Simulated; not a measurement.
# C2H8AlNOSi: molecular dynamics

The plan is to follow the molecule's vibrations and see whether its bonds hold. The start is relaxed first. Runs: 336 steps of 0.5 fs under a Langevin thermostat at 1000 K; 400 steps of 1 fs at constant energy, with velocities drawn for 300 K. SMILES of the start: CN1C[SiH]1[O][AlH2].

Method: RKS PBE0-D4/STO-3G.

## Step 1: The system as given

Bond lengths: C1–N2 1.486 Å, N2–C3 1.425 Å, N2–Si4 1.849 Å, C3–Si4 1.747 Å, Si4–O5 1.708 Å, O5–Al6 1.843 Å, C1–H7 1.117 Å, C1–H8 1.111 Å, C1–H9 1.057 Å, C3–H10 1.153 Å, C3–H11 1.100 Å, Si4–H12 1.498 Å, Al6–H13 1.645 Å, Al6–H14 1.620 Å. Angles (14 of 25 angles, heavy atoms first): C1–N2–C3 110.5°, C1–N2–Si4 112.9°, C3–N2–Si4 63.0°, N2–C3–Si4 70.5°, N2–Si4–C3 46.6°, N2–Si4–O5 109.7°, C3–Si4–O5 117.5°, Si4–O5–Al6 108.4°, N2–C1–H7 111.9°, N2–C1–H8 104.5°, N2–C1–H9 109.5°, N2–C3–H10 110.8°, N2–C3–H11 116.4°, Si4–C3–H10 114.2°.

Structure file:

```xyz
14

C     0.1735   -1.9193    0.0325
N     0.6072   -0.5859    0.5260
C     1.7455   -0.1303   -0.1993
Si    0.3326    0.7620   -0.7088
O    -0.0114    2.2255    0.1027
Al   -1.7519    2.1599    0.7052
H     0.2517   -1.9982   -1.0788
H    -0.9082   -1.9693    0.2803
H     0.6913   -2.6760    0.5589
H     2.4576    0.4631    0.4857
H     2.1947   -0.8444   -0.9049
H    -0.7057    0.2788   -1.6742
H    -2.9847    2.6938   -0.2439
H    -2.1051    1.5110    2.1474
```

## Step 2: Relaxing the start

Input file input.yaml:

```yaml
crystal:
  periodic: [false, false, false]
  atoms:
    - { symbol: C, position_ang: [0.1735, -1.9193, 0.0325] }
    - { symbol: "N", position_ang: [0.6072, -0.5859, 0.526] }
    - { symbol: C, position_ang: [1.7455, -0.1303, -0.1993] }
    - { symbol: Si, position_ang: [0.3326, 0.762, -0.7088] }
    - { symbol: O, position_ang: [-0.0114, 2.2255, 0.1027] }
    - { symbol: Al, position_ang: [-1.7519, 2.1599, 0.7052] }
    - { symbol: H, position_ang: [0.2517, -1.9982, -1.0788] }
    - { symbol: H, position_ang: [-0.9082, -1.9693, 0.2803] }
    - { symbol: H, position_ang: [0.6913, -2.676, 0.5589] }
    - { symbol: H, position_ang: [2.4576, 0.4631, 0.4857] }
    - { symbol: H, position_ang: [2.1947, -0.8444, -0.9049] }
    - { symbol: H, position_ang: [-0.7057, 0.2788, -1.6742] }
    - { symbol: H, position_ang: [-2.9847, 2.6938, -0.2439] }
    - { symbol: H, position_ang: [-2.1051, 1.511, 2.1474] }
basis:
  gaussian: { orbitals: STO-3G }
hamiltonian:
  xc: pbe0
  dispersion: d4
relax:
  f_tol: 0.02
  max_steps: 40
scf:
  lower_state_search: "off"
output:
  orbitals: {}
```

On the command line:

```sh
dft run input.yaml --threads 1 --pin off --max-ram 2048MiB --backend cpu --events-out ev --progress --plain --runs-dir out
```

Log (excerpt; [...] marks lines left out):

```text
Warning: RAYON_NUM_THREADS=1 ignored (pool sized by the plan → 1); use --threads N
[...]
Functional definition: PBE0
[...]
648 factors; integrals over basis functions are off by at most 1.4e-5 eV
[...]
mean field -19957.85330503 eV, -733.4375810411 hartree, gradient 1.4e-6 eV, S^2 0.000000; 0 other end points of the search recorded, 0 dependent functions left out
[...]
reference -19957.85332558 eV, -733.4375817964 hartree; 31, 31 occupied and 15, 15 virtual orbitals, 648 factors
relax step   1: F+E_penalty+E_count = -19958.14311426 eV  Δ(F+E_penalty+E_count) = +0.000e0 eV  max|allowed force component| = 5.639e0 eV/Å  Δτ_max = 0.0000 Å  (15 SCF iters, accepted)
[...]
relax step  13: F+E_penalty+E_count = -19959.89529269 eV  Δ(F+E_penalty+E_count) = -1.450e-2 eV  max|allowed force component| = 1.586e-1 eV/Å  Δτ_max = 0.0624 Å  (18 SCF iters, accepted)
[...]
relax step  17: F+E_penalty+E_count = -19959.93301240 eV  Δ(F+E_penalty+E_count) = +1.134e-2 eV  max|allowed force component| = 3.600e-1 eV/Å  Δτ_max = 0.1951 Å  (18 SCF iters, rejected (line search))
relax step  18: F+E_penalty+E_count = -19959.95196927 eV  Δ(F+E_penalty+E_count) = -7.622e-3 eV  max|allowed force component| = 1.128e-1 eV/Å  Δτ_max = 0.0975 Å  (19 SCF iters, accepted)
relax step  19: F+E_penalty+E_count = -19959.95718646 eV  Δ(F+E_penalty+E_count) = -5.217e-3 eV  max|allowed force component| = 5.831e-2 eV/Å  Δτ_max = 0.0969 Å  (18 SCF iters, accepted)
```

## Step 3: The log goes on: start relaxed

The log, continued:

```text
relax step  20: F+E_penalty+E_count = -19959.96202433 eV  Δ(F+E_penalty+E_count) = -4.838e-3 eV  max|allowed force component| = 1.536e-1 eV/Å  Δτ_max = 0.1498 Å  (19 SCF iters, accepted)
relax step  21: F+E_penalty+E_count = -19959.96446803 eV  Δ(F+E_penalty+E_count) = -2.444e-3 eV  max|allowed force component| = 1.803e-1 eV/Å  Δτ_max = 0.1042 Å  (18 SCF iters, accepted)
relax step  22: F+E_penalty+E_count = -19959.96683508 eV  Δ(F+E_penalty+E_count) = -2.367e-3 eV  max|allowed force component| = 1.022e-1 eV/Å  Δτ_max = 0.0710 Å  (18 SCF iters, accepted)
relax step  23: F+E_penalty+E_count = -19959.96807128 eV  Δ(F+E_penalty+E_count) = -1.236e-3 eV  max|allowed force component| = 8.021e-2 eV/Å  Δτ_max = 0.0869 Å  (18 SCF iters, accepted)
relax step  24: F+E_penalty+E_count = -19959.96771892 eV  Δ(F+E_penalty+E_count) = +3.524e-4 eV  max|allowed force component| = 1.295e-1 eV/Å  Δτ_max = 0.1067 Å  (18 SCF iters, rejected (line search))
[...]
mean field -19959.67536767 eV, -733.5045406080 hartree, gradient 2.6e-6 eV, S^2 0.000000; 0 other end points of the search recorded, 0 dependent functions left out
the calculation of the forces begins
reference -19959.67538850 eV, -733.5045413736 hartree; 31, 31 occupied and 15, 15 virtual orbitals, 649 factors
relax step  25: F+E_penalty+E_count = -19959.96922271 eV  Δ(F+E_penalty+E_count) = -1.151e-3 eV  max|allowed force component| = 7.536e-2 eV/Å  Δτ_max = 0.0534 Å  (18 SCF iters, accepted)
these checks for a lower state are left out or cut short: stability, starts, cluster_reference, orbital_swaps, neighbouring_geometries, increment
649 factors; integrals over basis functions are off by at most 2.9e-5 eV
mean field evaluation 192: about -19959.6762 eV, gradient 2.7e-6 eV
mean field -19959.67618178 eV, -733.5045705261 hartree, gradient 2.7e-6 eV, S^2 0.000000; 0 other end points of the search recorded, 0 dependent functions left out
the calculation of the forces begins
reference -19959.67620260 eV, -733.5045712911 hartree; 31, 31 occupied and 15, 15 virtual orbitals, 649 factors
relax step  26: F+E_penalty+E_count = -19959.96985741 eV  Δ(F+E_penalty+E_count) = -6.347e-4 eV  max|allowed force component| = 3.213e-2 eV/Å  Δτ_max = 0.0244 Å  (19 SCF iters, accepted)
these checks for a lower state are left out or cut short: stability, starts, cluster_reference, orbital_swaps, neighbouring_geometries, increment
649 factors; integrals over basis functions are off by at most 2.9e-5 eV
mean field -19959.67619117 eV, -733.5045708710 hartree, gradient 2.6e-6 eV, S^2 0.000000; 0 other end points of the search recorded, 0 dependent functions left out
the calculation of the forces begins
reference -19959.67621199 eV, -733.5045716361 hartree; 31, 31 occupied and 15, 15 virtual orbitals, 649 factors
relax step  27: F+E_penalty+E_count = -19959.96992782 eV  Δ(F+E_penalty+E_count) = -7.041e-5 eV  max|allowed force component| = 1.865e-2 eV/Å  Δτ_max = 0.0063 Å  (14 SCF iters, accepted)
these checks for a lower state are left out or cut short: stability, starts, cluster_reference, orbital_swaps, neighbouring_geometries, increment
649 factors; integrals over basis functions are off by at most 2.8e-5 eV
mean field -19959.67616963 eV, -733.5045700796 hartree, gradient 2.5e-6 eV, S^2 0.000000; 0 other end points of the search recorded, 0 dependent functions left out
the calculation of the forces begins
reference -19959.67619045 eV, -733.5045708445 hartree; 31, 31 occupied and 15, 15 virtual orbitals, 649 factors
relax step  28: F+E_penalty+E_count = -19959.97005844 eV  Δ(F+E_penalty+E_count) = -1.306e-4 eV  max|allowed force component| = 1.452e-2 eV/Å  Δτ_max = 0.0263 Å  (13 SCF iters, accepted)
these checks for a lower state are left out or cut short: stability, starts, cluster_reference, orbital_swaps, neighbouring_geometries, increment
649 factors; integrals over basis functions are off by at most 2.8e-5 eV
mean field -19959.67599558 eV, -733.5045636832 hartree, gradient 2.6e-6 eV, S^2 0.000000; 0 other end points of the search recorded, 0 dependent functions left out
the calculation of the forces begins
reference -19959.67601638 eV, -733.5045644478 hartree; 31, 31 occupied and 15, 15 virtual orbitals, 649 factors
relax step  29: F+E_penalty+E_count = -19959.97015925 eV  Δ(F+E_penalty+E_count) = -1.008e-4 eV  max|allowed force component| = 1.283e-2 eV/Å  Δτ_max = 0.0297 Å  (19 SCF iters, accepted)
these checks for a lower state are left out or cut short: stability, starts, cluster_reference, orbital_swaps, neighbouring_geometries, increment
649 factors; integrals over basis functions are off by at most 2.9e-5 eV
mean field -19959.67531865 eV, -733.5045388065 hartree, gradient 2.7e-6 eV, S^2 0.000000; 0 other end points of the search recorded, 0 dependent functions left out
the calculation of the forces begins
reference -19959.67533945 eV, -733.5045395708 hartree; 31, 31 occupied and 15, 15 virtual orbitals, 649 factors
relax step  30: F+E_penalty+E_count = -19959.97007353 eV  Δ(F+E_penalty+E_count) = +8.572e-5 eV  max|allowed force component| = 3.758e-2 eV/Å  Δτ_max = 0.0567 Å  (18 SCF iters, rejected (line search))
these checks for a lower state are left out or cut short: stability, starts, cluster_reference, orbital_swaps, neighbouring_geometries, increment
649 factors; integrals over basis functions are off by at most 2.9e-5 eV
mean field evaluation 224: about -19959.6757 eV, gradient 2.0e-6 eV
mean field -19959.67570977 eV, -733.5045531800 hartree, gradient 2.5e-6 eV, S^2 0.000000; 0 other end points of the search recorded, 0 dependent functions left out
the calculation of the forces begins
reference -19959.67573058 eV, -733.5045539447 hartree; 31, 31 occupied and 15, 15 virtual orbitals, 649 factors
relax step  31: F+E_penalty+E_count = -19959.97025796 eV  Δ(F+E_penalty+E_count) = -9.871e-5 eV  max|allowed force component| = 1.159e-2 eV/Å  Δτ_max = 0.0277 Å  (19 SCF iters, accepted)
Total energy: -19959.97027877 eV, -733.5153783909 hartree
Atom 0 at     0.162014    -2.125362    -0.062654 Å, force     0.004388     0.002191     0.004151 eV/Å
Atom 1 at     0.002302    -0.675825     0.284051 Å, force    -0.000755    -0.000885    -0.007430 eV/Å
Atom 2 at     1.319810     0.115554     0.118688 Å, force    -0.001956     0.000671    -0.003578 eV/Å
Atom 3 at    -0.038443     0.543347    -1.016776 Å, force    -0.002433     0.003961     0.005556 eV/Å
Atom 4 at    -1.167936     1.744550    -0.788030 Å, force     0.001473    -0.001036     0.011595 eV/Å
Atom 5 at    -1.480558     2.299498     0.782750 Å, force     0.003435     0.004523    -0.008270 eV/Å
Atom 6 at     0.779295    -2.322079    -0.960775 Å, force    -0.001429    -0.000369     0.000979 eV/Å
Atom 7 at    -0.834299    -2.565272    -0.231537 Å, force     0.000423     0.002808     0.001348 eV/Å
Atom 8 at     0.628878    -2.659015     0.782984 Å, force    -0.001273     0.000218    -0.002242 eV/Å
Atom 9 at     1.584356     0.707728     1.003167 Å, force    -0.000380    -0.001203     0.000149 eV/Å
Atom 10 at     2.183452    -0.443194    -0.264084 Å, force    -0.002895     0.000740     0.001643 eV/Å
Atom 11 at     0.081281     0.155803    -2.402164 Å, force     0.001829    -0.003805    -0.003384 eV/Å
Atom 12 at    -2.788951     3.006834     0.927785 Å, force     0.001731    -0.004923    -0.000316 eV/Å
Atom 13 at    -0.444103     2.188133     1.855397 Å, force    -0.002160    -0.002892    -0.000202 eV/Å
Dipole moment:     0.086476     0.076476    -0.239986 e Å
Checks for a lower state left out: stability, starts, cluster_reference, orbital_swaps, neighbouring_geometries, increment
```

It took 62 s on 1 thread of an x86-64 CPU, shared host; peak memory 0.21 GiB.

Step by step, one in 2:

```
step  energy from step 1 (eV)  largest force component (eV/Å)
   1                   0.0000                          5.6393
   3                  -1.4085                          0.7837
   5                  -1.4863                          0.3492
   7                  -1.5174                          0.4099
   9                  -1.5906                          0.3302
  11                  -1.6545                          0.6874
  13                  -1.7522                          0.1586
  15                  -1.7906                          0.1165
 17x                  -1.7899                          0.3600
  19                  -1.8141                          0.0583
  21                  -1.8214                          0.1803
  23                  -1.8250                          0.0802
  25                  -1.8261                          0.0754
  27                  -1.8268                          0.0186
  29                  -1.8270                          0.0128
  31                  -1.8271                          0.0116
```

Step 1 is the start. 3 steps were tried and not accepted (marked x).

After: Bond lengths: C1–N2 1.499 Å, N2–C3 1.546 Å, N2–Si4 1.783 Å, C3–Si4 1.821 Å, Si4–O5 1.665 Å, O5–Al6 1.695 Å, C1–H7 1.107 Å, C1–H8 1.102 Å, C1–H9 1.104 Å, C3–H10 1.097 Å, C3–H11 1.098 Å, Si4–H12 1.444 Å, Al6–H13 1.494 Å, Al6–H14 1.496 Å. Angles (14 of 25 angles, heavy atoms first): C1–N2–C3 112.3°, C1–N2–Si4 119.7°, C3–N2–Si4 65.9°, N2–C3–Si4 63.3°, N2–Si4–C3 50.8°, N2–Si4–O5 114.1°, C3–Si4–O5 126.1°, Si4–O5–Al6 119.3°, N2–C1–H7 114.8°, N2–C1–H8 109.0°, N2–C1–H9 109.6°, N2–C3–H10 113.3°, N2–C3–H11 116.6°, Si4–C3–H10 123.8°.

## Step 4: Run 1

336 steps of 0.5 fs under a Langevin thermostat at 1000 K, from the relaxed start.

Input file input.yaml:

```yaml
crystal:
  periodic: [false, false, false]
  atoms:
    - { symbol: C, position_ang: [0.162014, -2.125362, -0.062654] }
    - { symbol: "N", position_ang: [0.002302, -0.675825, 0.284051] }
    - { symbol: C, position_ang: [1.31981, 0.115554, 0.118688] }
    - { symbol: Si, position_ang: [-0.038443, 0.543347, -1.016776] }
    - { symbol: O, position_ang: [-1.167936, 1.74455, -0.78803] }
    - { symbol: Al, position_ang: [-1.480558, 2.299498, 0.78275] }
    - { symbol: H, position_ang: [0.779295, -2.322079, -0.960775] }
    - { symbol: H, position_ang: [-0.834299, -2.565272, -0.231537] }
    - { symbol: H, position_ang: [0.628878, -2.659015, 0.782984] }
    - { symbol: H, position_ang: [1.584356, 0.707728, 1.003167] }
    - { symbol: H, position_ang: [2.183452, -0.443194, -0.264084] }
    - { symbol: H, position_ang: [0.081281, 0.155803, -2.402164] }
    - { symbol: H, position_ang: [-2.788951, 3.006834, 0.927785] }
    - { symbol: H, position_ang: [-0.444103, 2.188133, 1.855397] }
basis:
  gaussian: { orbitals: STO-3G }
hamiltonian:
  xc: pbe0
  dispersion: d4
md:
  timestep: 0.5
  n_steps: 336
  ensemble: nvt_langevin
  temperature: 1000.0
  initial_velocities: maxwell_boltzmann
  seed: 886958
  friction: 0.02
scf:
  lower_state_search: "off"
```

On the command line:

```sh
dft run input.yaml --threads 1 --pin off --max-ram 2048MiB --backend cpu --events-out ev --progress --plain --runs-dir out
```

Log (excerpt; [...] marks lines left out):

```text
Warning: RAYON_NUM_THREADS=1 ignored (pool sized by the plan → 1); use --threads N
[...]
[... 1 set-up line as earlier in the session ...]
[...]
651 factors; integrals over basis functions are off by at most 2.0e-5 eV
[...]
mean field -19959.67568379 eV, -733.5045522253 hartree, gradient 9.1e-6 eV, S^2 0.000000; 0 other end points of the search recorded, 0 dependent functions left out
[...]
reference -19959.67570452 eV, -733.5045529871 hartree; 31, 31 occupied and 15, 15 virtual orbitals, 651 factors
[...]
md step    63: t =    31.50 fs  T =   910.2 K  F+E_penalty+E_count = -19958.95740518 eV  E_kin = 1.647134 eV  (21 SCF iters, 3 dispersion substeps)
[...]
md step    82: t =    41.00 fs  T =   937.6 K  F+E_penalty+E_count = -19958.71401254 eV  E_kin = 1.696752 eV  (20 SCF iters, 3 dispersion substeps)
md step    83: t =    41.50 fs  T =  1002.7 K  F+E_penalty+E_count = -19958.81377761 eV  E_kin = 1.814595 eV  (20 SCF iters, 3 dispersion substeps)
```

## Step 5: More of the same log: dynamics from the start

Output, continued (excerpt; [...] marks lines left out):

```text
md step    84: t =    42.00 fs  T =  1083.7 K  F+E_penalty+E_count = -19958.89742529 eV  E_kin = 1.961042 eV  (20 SCF iters, 3 dispersion substeps)
[...]
md step   112: t =    56.00 fs  T =   684.9 K  F+E_penalty+E_count = -19958.11679502 eV  E_kin = 1.239479 eV  (19 SCF iters, 3 dispersion substeps)
[...]
md step   140: t =    70.00 fs  T =   718.2 K  F+E_penalty+E_count = -19958.57029088 eV  E_kin = 1.299746 eV  (19 SCF iters, 3 dispersion substeps)
[...]
md step   168: t =    84.00 fs  T =   717.7 K  F+E_penalty+E_count = -19958.86885285 eV  E_kin = 1.298721 eV  (19 SCF iters, 3 dispersion substeps)
[...]
md step   194: t =    97.00 fs  T =   869.6 K  F+E_penalty+E_count = -19959.14162993 eV  E_kin = 1.573739 eV  (20 SCF iters, 3 dispersion substeps)
md step   195: t =    97.50 fs  T =   797.5 K  F+E_penalty+E_count = -19959.04425348 eV  E_kin = 1.443199 eV  (19 SCF iters, 3 dispersion substeps)
```

## Step 6: More of the same log: dynamics from the start

Output, continued (excerpt; [...] marks lines left out):

```text
md step   196: t =    98.00 fs  T =   758.2 K  F+E_penalty+E_count = -19958.95225384 eV  E_kin = 1.371996 eV  (19 SCF iters, 3 dispersion substeps)
[...]
md step   218: t =   109.00 fs  T =   838.1 K  F+E_penalty+E_count = -19958.72345547 eV  E_kin = 1.516604 eV  (19 SCF iters, 3 dispersion substeps)
[...]
Atom 11 at     1.320855     0.078205    -1.979676 Å, force    -1.274345     1.094741     1.486310 eV/Å
Atom 12 at    -2.673426     1.455503     0.568030 Å, force     0.290483     0.095726    -0.578913 eV/Å
Atom 13 at    -1.225975     3.365528     1.386058 Å, force     0.281907    -0.097307    -0.667770 eV/Å
Dipole moment:     0.158819     0.147638    -0.343819 e Å
Checks for a lower state left out: stability, starts, cluster_reference, orbital_swaps, neighbouring_geometries, increment
```

Wall time 9 min (1 thread of an x86-64 CPU, shared host); peak memory 0.23 GiB.

## Step 7: What the atoms did

The trajectory, every 13 steps (energies from step 0):

```
time (fs)  T (K)  potential energy change (meV/atom)
      0.0    929                                 0.0
      6.5    593                                43.4
     13.0    520                                68.1
     19.5    479                                56.7
     26.0    857                                39.8
     32.5    914                                77.1
     39.0    853                               100.5
     45.5    947                                97.9
     52.0    864                               110.1
     58.5    780                               135.3
     65.0    869                                95.4
     71.5    667                                99.9
     78.0    667                                89.0
     84.5    743                                76.3
     91.0    645                                84.6
     97.5    798                                66.1
    104.0    591                                92.7
    110.5   1049                                68.4
    117.0    709                                91.3
    123.5    782                                92.9
    130.0    880                                77.0
    136.5    641                                98.8
    143.0    782                                81.3
    149.5    649                                72.6
    156.0    611                                66.8
    162.5    581                                72.1
    168.0    728                                77.8
```

time (fs), T (K) and a bar:
```
      0.0        929 ########################
      7.5        520 
     14.5        606 #####
     22.0        556 ##
     29.0        882 ######################
     36.5        802 #################
     44.0       1021 ##############################
     51.0        766 ###############
     58.5        780 ################
     65.5        971 ###########################
     73.0        737 #############
     80.5        790 ################
     87.5        702 ###########
     95.0        778 ###############
    102.5        659 ########
    109.5        935 #########################
    117.0        709 ###########
    124.0        801 #################
    131.5        965 ###########################
    139.0        657 ########
    146.0        837 ###################
    153.5        629 #######
    160.5        593 ####
    168.0        728 ############
```

Maxima of the velocity power spectrum (cm⁻¹, relative height; resolution about 400 cm⁻¹): 890 (100), 1590 (38), 3470 (36).

(Part 1 of 2 ends here.)
